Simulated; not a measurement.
# Y2P: one candidate structure

Where does Y2P go from the start given, anatase type (I4_1/amd, No. 141)?

Computed with an electronic-structure code (DFT PBE, scalar-relativistic, plane waves, PAW, unless a step's input says otherwise).

1 further run of the same task is left out (it didn't finish).

## 1. The starting structure

It takes space group I4_1/amd (No. 141, tetragonal). Conventional cell: a = 4.898 Å, b = 4.898 Å, c = 12.311 Å, α = 90.00°, β = 90.00°, γ = 90.00°. Y (site symmetry 2mm) is surrounded by 3 P at 2.51 to 2.54 Å. P (site symmetry -4m2) is surrounded by 6 Y at 2.51 to 2.54 Å.

Structure file:

```cif
data_structure
_symmetry_space_group_name_H-M 'P 1'
_symmetry_Int_Tables_number 1
_cell_length_a 7.0627
_cell_length_b 7.0627
_cell_length_c 7.0627
_cell_angle_alpha 139.426
_cell_angle_beta 139.426
_cell_angle_gamma 58.726
_cell_volume 147.65
loop_
_atom_site_label
_atom_site_type_symbol
_atom_site_fract_x
_atom_site_fract_y
_atom_site_fract_z
_atom_site_occupancy
Y1 Y 0.20660 0.20660 0.00000 1
Y2 Y 0.95660 0.45660 0.50000 1
Y3 Y 0.54340 0.04340 0.50000 1
Y4 Y 0.79340 0.79340 0.00000 1
P1 P 0.00000 0.00000 0.00000 1
P2 P 0.75000 0.25000 0.50000 1
```

## 2. Probe: one point at the start

File input.yaml:

```yaml
crystal:
  lattice:
    - [-2.4488238964, 2.4488238964, 6.1553792735]
    - [2.4488238964, -2.4488238964, 6.1553792735]
    - [2.4488238964, 2.4488238964, -6.1553792735]
  atoms:
    - { symbol: "Y", position: [0.2066, 0.2066, 0.0] }
    - { symbol: "Y", position: [0.9566, 0.4566, 0.5] }
    - { symbol: "Y", position: [0.5434, 0.0434, 0.5] }
    - { symbol: "Y", position: [0.7934, 0.7934, 0.0] }
    - { symbol: P, position: [0.0, 0.0, 0.0] }
    - { symbol: P, position: [0.75, 0.25, 0.5] }
basis:
  ecutwfc: 420
kpoints:
  mp_grid: { grid: [6, 6, 6] }
hamiltonian:
  xc: pbe
scf:
  occupations: { method: gaussian, width: 0.1 }
  lower_state_search: "off"
output:
  forces: true
  stress: true
  eigenvalues: true
```

On the command line:

```bash
dft run input.yaml --threads 1 --pin off --max-ram 2560MiB --backend cpu --events-out ev --progress --plain --runs-dir out
```

The log of the run (excerpt; [...] marks lines left out):

```text
[...]
SCF converged after 6 iterations
Free energy (F): -16907.948572 eV
[...]
E sigma→0 (E₀):  -16907.926648 eV
Entropy (-TS):   -0.043849 eV (-7.308 meV/atom)
Fermi energy:    10.116406 eV
[...]
--- Forces (eV/Å), atoms counted from 1 ---
  atom   1  Y      0.00000000    -0.00000000     1.96146427
  atom   2  Y      0.00000000    -0.00000000     1.96146427
  atom   3  Y      0.00000000    -0.00000000    -1.96146427
  atom   4  Y      0.00000000    -0.00000000    -1.96146427
  atom   5  P      0.00000000    -0.00000000     0.00000000
  atom   6  P      0.00000000     0.00000000     0.00000000
[...]
--- Stress (GPa, compression-positive) ---
       25.992193       0.000000       0.000000
        0.000000      25.992193       0.000000
        0.000000       0.000000      20.096193
  P = ⅓ Tr σ = 24.0269 GPa (240.269 kbar)
--- Band table (eV; the first three rows and the last of 30) ---
[...]
```

Run time: 8.3 s. Hardware: 1 thread of Arm Neoverse V1, shared host; peak memory 0.41 GiB.

From the probe: pressure 24.0 GPa, largest force 1.96 eV/Å, gap on this mesh none (metal). Stress or forces are large, so a loose relaxation on a coarse mesh comes first.

[end of part 1 of 3]
